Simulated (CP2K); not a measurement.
# One shape, several levels: triplet CH3FGeO

We compute a comparison of 3 runs (UB3LYP/6-31G*, PM3, PM6) of triplet CH3FGeO. 

The calculation is run with CP2K 2026.2.

4 further runs of the same task are left out: 4 set aside as unsound or not needed. Runs told in other sessions of the task aren't counted.

**1. The molecule**

CH3FGeO has 7 atoms, charge 0, and is taken as a triplet. SMILES of the parent species: `C[O][Ge][F]`. The shape is that of a PBE0-D4/def2-TZVP optimisation. This is one conformer, not always the lowest. That shape belongs to the parent species and isn't relaxed for this state.

Bond lengths: C1–O2 1.413 Å, O2–Ge3 1.764 Å, Ge3–F4 1.768 Å, C1–H5 1.092 Å, C1–H6 1.093 Å, C1–H7 1.093 Å. Angles: C1–O2–Ge3 128.6°, O2–Ge3–F4 99.1°, O2–C1–H5 112.1°, O2–C1–H6 109.1°, O2–C1–H7 109.0°, H5–C1–H6 109.1°, H5–C1–H7 109.1°, H6–C1–H7 108.4°.

**2. A single-point energy at UB3LYP/6-31G(d) (spherical functions) (run 1)**

Contents of run.inp:

```
&GLOBAL
 PROJECT_NAME run
 RUN_TYPE ENERGY
 PRINT_LEVEL MEDIUM
&END GLOBAL

&FORCE_EVAL
 METHOD QUICKSTEP
 &DFT
  BASIS_SET_FILE_NAME ./6_31gs.basis
  POTENTIAL_FILE_NAME POTENTIAL
  MULTIPLICITY 3
  SPIN_POLARIZED T
  # Quickstep
  &QS
   METHOD GAPW
   EPS_DEFAULT 1.0E-10
  &END QS
  # plane-wave cutoff in Ry
  &MGRID
   CUTOFF 280
   REL_CUTOFF 50
   NGRIDS 4
  &END MGRID
  # no periodic images
  &POISSON
   PERIODIC NONE
   POISSON_SOLVER MULTIPOLE
  &END POISSON
  &SCF
   SCF_GUESS ATOMIC
   EPS_SCF 1.0E-07
   MAX_SCF 60
   ADDED_MOS 3
   &DIAGONALIZATION
    ALGORITHM STANDARD
   &END DIAGONALIZATION
   &MIXING
    METHOD DIRECT_P_MIXING
    ALPHA 0.4
   &END MIXING
  &END SCF
  # exchange and correlation
  &XC
   &XC_FUNCTIONAL
    &HYB_GGA_XC_B3LYP
    &END HYB_GGA_XC_B3LYP
   &END XC_FUNCTIONAL
   # exact exchange
   &HF
    FRACTION 0.2
    &SCREENING
     EPS_SCHWARZ 1.0E-10
    &END SCREENING
    &MEMORY
     MAX_MEMORY 1050
    &END MEMORY
   &END HF
  &END XC
  # extra output
  &PRINT
   &MOMENTS
    PERIODIC F
    REFERENCE COM
    MAX_MOMENT 1
   &END MOMENTS
   &MO ON
    ENERGIES T
    OCCUPATION_NUMBERS T
    NDIGITS 6
    &EACH
     QS_SCF 0
    &END EACH
    ADD_LAST NUMERIC
   &END MO
   &LOWDIN ON
   &END LOWDIN
   &HIRSHFELD OFF
   &END HIRSHFELD
   &MO_MOLDEN ON
    NDIGITS 8
   &END MO_MOLDEN
  &END PRINT
 &END DFT
 &SUBSYS
  # box in angstrom
  &CELL
   ABC 9.9 10.2 9.6
   PERIODIC NONE
  &END CELL
  &COORD
   UNIT bohr
   C     -0.9539337     0.9288004     0.7462528
   O      0.7793231     1.1795670    -1.2697070
   Ge     2.7244182    -1.1540557    -2.6425930
   F      1.8281211    -3.7616888    -0.7562684
   H     -1.0365148    -1.0057122     1.4622701
   H     -0.3930630     2.1941610     2.2801435
   H     -2.8321325     1.4900490     0.0939194
  &END COORD
  &TOPOLOGY
   &CENTER_COORDINATES
   &END CENTER_COORDINATES
  &END TOPOLOGY
  &KIND C
   BASIS_SET 6-31Gs
   POTENTIAL ALL
   LEBEDEV_GRID 194
   RADIAL_GRID 100
  &END KIND
  &KIND O
   BASIS_SET 6-31Gs
   POTENTIAL ALL
   LEBEDEV_GRID 194
   RADIAL_GRID 100
  &END KIND
  &KIND Ge
   BASIS_SET 6-31Gs
   POTENTIAL ALL
   LEBEDEV_GRID 194
   RADIAL_GRID 100
  &END KIND
  &KIND F
   BASIS_SET 6-31Gs
   POTENTIAL ALL
   LEBEDEV_GRID 194
   RADIAL_GRID 100
  &END KIND
  &KIND H
   BASIS_SET 6-31Gs
   POTENTIAL ALL
   LEBEDEV_GRID 194
   RADIAL_GRID 100
  &END KIND
 &END SUBSYS
&END FORCE_EVAL
```

Command:

```bash
$ OMP_NUM_THREADS=1 cp2k.psmp run.inp > run.out
```

What it wrote:

```text
CP2K| version string:                                       CP2K version 2026.2
[...]
 GLOBAL| Method name                                                        CP2K
[...]
 GLOBAL| Run type                                                         ENERGY
[...]
 DFT| Spin unrestricted (spin-polarized) Kohn-Sham calculation               UKS
 DFT| Multiplicity                                                             3
[...]
 DFT| Charge                                                                   0
[...]
 FUNCTIONAL| HYB_GGA_XC_B3LYP:
[...]
 QS| Method:                                                                GAPW
[...]
 QS| Density cutoff [a.u.]:                                                140.0
[...]
 QS| Relative density cutoff [a.u.]:                                        25.0
[...]
                             - Atoms:                                          7
[...]
                             - Spherical basis functions:                     80
[...]
 Number of electrons:                                                         30
[...]
     1 P_Mix/Diag. 0.40E+00    9.1     0.50545149     -2292.1049032234 -2.29E+03
[...]
    28 DIIS/Diag.  0.19E-06    2.9     0.00000007     -2291.6454782075 -2.27E-12
  *** SCF run converged in    28 steps ***
[...]
  Overlap energy of the core charge distribution:               0.00000482257483
  Self energy of the core charge distribution:               -745.75298725360608
  Core Hamiltonian energy:                                  -1720.44460096412377
  Hartree energy:                                             176.57835421510384
  Exchange-correlation energy:                                -19.52802307642881
  Hartree-Fock Exchange energy:                               -20.39038004908700
[...]
  Ideal and single determinant S**2 :                    2.000000       2.003396
[...]
                     Mulliken Population Analysis
 #  Atom  Element  Kind  Atomic population (alpha,beta) Net charge  Spin moment
       1     C        1         3.096370     3.095352    -0.191722     0.001018
       2     O        2         4.372499     4.101606    -0.474105     0.270893
       3     Ge       3        16.498947    14.966070     0.534983     1.532877
       4     F        4         4.766040     4.609929    -0.375969     0.156112
       5     H        5         0.417496     0.401344     0.181160     0.016152
       6     H        5         0.424482     0.413400     0.162118     0.011082
       7     H        5         0.424166     0.412300     0.163534     0.011866
 # Total charge and spin       30.000000    28.000000     0.000000     2.000000
[...]
  Dipole moment [Debye]
    X= -0.2537904E+00 Y=  0.9460870E+00 Z= -0.6230278E-01  Total=      0.9815151
 ENERGY| Total FORCE_EVAL ( QS ) energy [hartree]          -2291.645478207492488
[...]
```

Run time: 98 s. Hardware: 1 thread of Intel Xeon 6975P-C (Granite Rapids), shared host; peak memory 0.75 GiB.

**3. The energy at PM3 (run 2)**

Contents of molecule.inp:

```
&GLOBAL
  PROJECT_NAME molecule
  RUN_TYPE ENERGY
  PRINT_LEVEL MEDIUM
&END GLOBAL

&FORCE_EVAL
  METHOD Quickstep
  &DFT
    MULTIPLICITY 3
    SPIN_POLARIZED T
    &QS
      METHOD PM3
      EPS_DEFAULT 1.0E-10
      &SE
        &COULOMB
          CUTOFF [angstrom] 50
          RC_RANGE [angstrom] 0
        &END COULOMB
        &EXCHANGE
          CUTOFF [angstrom] 50
          RC_RANGE [angstrom] 0
        &END EXCHANGE
      &END SE
    &END QS
    &POISSON
      PERIODIC NONE
      POISSON_SOLVER ANALYTIC
    &END POISSON
    &SCF
      SCF_GUESS ATOMIC
      EPS_SCF 1.0E-07
      MAX_SCF 40
      &OT
        MINIMIZER CG
        PRECONDITIONER FULL_ALL
      &END OT
      &OUTER_SCF
        EPS_SCF 1.0E-07
        MAX_SCF 10
      &END OUTER_SCF
    &END SCF
    &PRINT
      &MOMENTS
        PERIODIC F
        REFERENCE COM
        MAX_MOMENT 1
      &END MOMENTS
      &MO_CUBES
        NLUMO 3
        NHOMO -1
        WRITE_CUBE F
      &END MO_CUBES
      &HIRSHFELD OFF
      &END HIRSHFELD
    &END PRINT
  &END DFT
  &SUBSYS
    &CELL
      ABC 12.9 13.2 12.6
      PERIODIC NONE
    &END CELL
    &COORD
      C      5.973700     7.506250     6.790800
      O      6.890900     7.638950     5.724000
      Ge     7.920200     6.404050     4.997500
      F      7.445900     5.024150     5.995700
      H      5.930000     6.482550     7.169700
      H      6.270500     8.175850     7.602500
      H      4.979800     7.803250     6.445600
    &END COORD
  &END SUBSYS
&END FORCE_EVAL
```

Command:

```bash
$ OMP_NUM_THREADS=1 cp2k.psmp -i molecule.inp -o molecule.out
```

What it wrote:

```text
CP2K| version string:                                       CP2K version 2026.2
[...]
 GLOBAL| Method name                                                        CP2K
[...]
 GLOBAL| Run type                                                         ENERGY
[...]
                             - Atoms:                                          7
[...]
                             - Spherical basis functions:                     19
[...]
 Number of electrons:                                                         13
[...]
     1 OT CG       0.15E+00    0.0     0.21009346       -32.0400856306 -3.20E+01
[...]
    12 OT CG       0.91E+00    0.0     0.00000005       -36.2617190452 -3.87E-12
  *** SCF run converged in    12 steps ***
  Core-core repulsion energy [eV]:                           1285.17104494614546
  Core Hamiltonian energy [eV]:                             -1645.19527499785067
  Two-electron integral energy [eV]:                        -1253.41465237039051
  Electronic energy [eV]:                                   -2271.90260118304604
  Total energy [eV]:                                         -986.73155623690059
  Atomic reference energy [eV]:                               982.79637379243013
  Heat of formation [kcal/mol]:                               -90.74747017786386
[...]
 SE_DIPOLE| Moment [Debye]         -0.63245287      -0.29824344       0.80844946
 SE_DIPOLE| Derivative [a.u.]       0.00000000       0.00000000       0.00000000
 *** WARNING in qs_scf_post_se.F:140 :: Printing of MO cube files not ***
 *** implemented for Semi-Empirical method.                           ***
 ENERGY| Total FORCE_EVAL ( QS ) energy [hartree]            -36.261719045176676
[...]
```

It took 1.6 s on 1 thread of Intel Xeon 6975P-C (Granite Rapids), shared host; peak memory 0.18 GiB.

**4. The energy at PM6 (run 3)**

Contents of molecule.xyz:

```xyz
7

C     -0.504800     0.491500     0.394900
O      0.412400     0.624200    -0.671900
Ge     1.441700    -0.610700    -1.398400
F      0.967400    -1.990600    -0.400200
H     -0.548500    -0.532200     0.773800
H     -0.208000     1.161100     1.206600
H     -1.498700     0.788500     0.049700
```

Contents of mol.inp:

```
&GLOBAL
  PROJECT_NAME mol
  RUN_TYPE ENERGY
  PRINT_LEVEL MEDIUM
&END GLOBAL

&FORCE_EVAL
  METHOD QUICKSTEP
  &DFT
    CHARGE 0
    MULTIPLICITY 3
    UKS T
    &QS
      METHOD PM6
      EPS_DEFAULT 1.0E-10
      &SE
        &COULOMB
          CUTOFF [angstrom] 50
          RC_RANGE [angstrom] 0
        &END COULOMB
        &EXCHANGE
          CUTOFF [angstrom] 50
          RC_RANGE [angstrom] 0
        &END EXCHANGE
      &END SE
    &END QS
    &POISSON
      PERIODIC NONE
      POISSON_SOLVER ANALYTIC
    &END POISSON
    &SCF
      SCF_GUESS ATOMIC
      EPS_SCF 1.0E-06
      MAX_SCF 80
      ADDED_MOS 8
      &DIAGONALIZATION
        ALGORITHM STANDARD
      &END DIAGONALIZATION
      &MIXING
        METHOD DIRECT_P_MIXING
        ALPHA 0.4
      &END MIXING
    &END SCF
    &PRINT
      &MOMENTS
        PERIODIC F
        REFERENCE COM
        MAX_MOMENT 1
      &END MOMENTS
      &MO ON
        ENERGIES T
        OCCUPATION_NUMBERS T
        NDIGITS 6
        &EACH
          QS_SCF 0
        &END EACH
        ADD_LAST NUMERIC
      &END MO
      &HIRSHFELD OFF
      &END HIRSHFELD
    &END PRINT
  &END DFT
  &SUBSYS
    &CELL
      ABC [angstrom] 18.9 19.2 18.6
      PERIODIC NONE
    &END CELL
    &TOPOLOGY
      COORD_FILE_NAME molecule.xyz
      COORD_FILE_FORMAT XYZ
      &CENTER_COORDINATES
      &END CENTER_COORDINATES
    &END TOPOLOGY
  &END SUBSYS
&END FORCE_EVAL
```

Command:

```bash
$ OMP_NUM_THREADS=1 cp2k.psmp -i mol.inp -o mol.out
```

What it wrote:

```text
CP2K| version string:                                       CP2K version 2026.2
[...]
 GLOBAL| Method name                                                        CP2K
[...]
 GLOBAL| Run type                                                         ENERGY
[...]
 *** WARNING in qs_environment.F:2210 :: More added MOs requested than     ***
 *** available. The full set of unoccupied MOs will be used. Use           ***
 *** 'ADDED_MOS -1' to always use all available MOs and to get rid of this ***
[...]
                             - Atoms:                                          7
[...]
                             - Spherical basis functions:                     19
[...]
 Number of electrons:                                                         13
[...]
     1 P_Mix/Diag. 0.40E+00    0.0     0.43499617       -32.5538293511 -3.26E+01
[...]
    20 DIIS/Diag.  0.27E-06    0.0     0.00000090       -36.9041864253 -6.01E-12
  *** SCF run converged in    20 steps ***
  Core-core repulsion energy [eV]:                           1322.37769887215791
  Core Hamiltonian energy [eV]:                             -1681.34919100364527
  Two-electron integral energy [eV]:                        -1290.48498120157456
  Electronic energy [eV]:                                   -2326.59168160443232
  Total energy [eV]:                                        -1004.21398273227476
  Atomic reference energy [eV]:                              1002.37137269243033
  Heat of formation [kcal/mol]:                               -42.49160032597203
[...]
 SE_DIPOLE| Moment [Debye]         -0.29019028      -0.99468492       0.66472610
 SE_DIPOLE| Derivative [a.u.]       0.00000000       0.00000000       0.00000000
 ENERGY| Total FORCE_EVAL ( QS ) energy [hartree]            -36.904186425282447
[...]
```

It took 0.88 s on 1 thread of Intel Xeon 6975P-C (Granite Rapids), shared host; peak memory 0.18 GiB.

**5. Overview of the runs**

```
run                                level  scheme  iteration cap   energy (Eh)  dipole moment (D)  HOMO energy (eV)  wall time
  1  UB3LYP/6-31G* (spherical functions)    GAPW             60  -2291.645478               0.98             -4.04       98 s
  2                                  PM3       –             40    -36.261719               1.07                 –      1.6 s
  3                                  PM6       –             80    -36.904186               1.23             -6.48     0.88 s
```

**6. Outcome**

| quantity | value |
| --- | --- |
| run 3: total energy | -36.90419 Eh |
| run 3: dipole moment | 1.23 D |
| run 3: HOMO energy (highest over α and β) | -6.48 eV |
| run 3: LUMO energy (lowest over α and β) | -3.71 eV |
| run 3: heat of formation | -42.5 kcal/mol |

**Reading.** The dipole moment (its size) runs from 0.98 D (UB3LYP/6-31G*) to 1.23 D (PM6). The two ends differ in method and basis and Hamiltonian. Force-field and semi-empirical energies have zeros of their own, so their totals don't compare. All runs together took 1.7 min, the longest 98 s.
